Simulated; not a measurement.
# Dipole-allowed lines with 80 electrons: Th¹⁰⁺, Pa¹¹⁺

An exercise on one series of results from a longer session: the logs are not shown, and one member is left open.

The numbers are computed with a radial shooting solver on a logarithmic mesh, Libxc functionals (scalar-relativistic Kohn-Sham, LDA (Slater exchange, VWN5 correlation), spin-polarised, spherical densities, finite nucleus), except any that are marked as measured or tabulated.

1 further run of the same task is left out (set aside as unsound or not needed).

**The atom as given**

```
species : Th¹⁰⁺ ([Hg]), Pa¹¹⁺ ([Hg])
```

Set-up of the first run:

Input:

```text
Z 90
configuration [Hg] 6p0 7s0 5f0 6d0
relativity scalar-relativistic
functional lda,vwn5
spin polarised
nucleus finite rms 5.7848 fm
c 137.035999084
response adiabatic LDA kernel, real frequencies
```

On the command line:

```bash
$ python run_ks.py task.json out
```

This one command runs every case of the session in turn.

Among the steps run: Th¹⁰⁺, [Hg].

One of the session's tables, all rows but one given; the rest of the session is left out.

It belongs to the step «Th¹⁰⁺, [Hg]». Radial moments (bohr):

| level | <r> | outermost maximum (interpolated) | 90 % within | nodes |
| --- | --- | --- | --- | --- |
| 5s | 0.6946 | 0.658 | 0.980 | 4 |
| 5p | 0.7790 | 0.730 | 1.11 | 3 |
| 5d | 0.9083 | 0.828 | 1.31 | 2 |
| 6s | 1.403 | 1.35 | 1.95 | 5 |
| 6p | 1.592 | 1.53 | 2.22 | 4 |
| 5f | 1.214 | 1.05 | 1.81 | 1 |
| 6d | 1.897 | 1.84 | 2.66 | 3 |
| 7s | ? | ? | ? | ? |

Estimate the missing values for 7s.

As computed: <r>: 2.436; outermost maximum (interpolated): 2.47; 90 % within: 3.35; nodes: 6. In the column «<r>» it is the highest.

Time and hardware: 3 timed runs behind this took 21 to 28 s of wall time each, on one thread (processor not recorded).
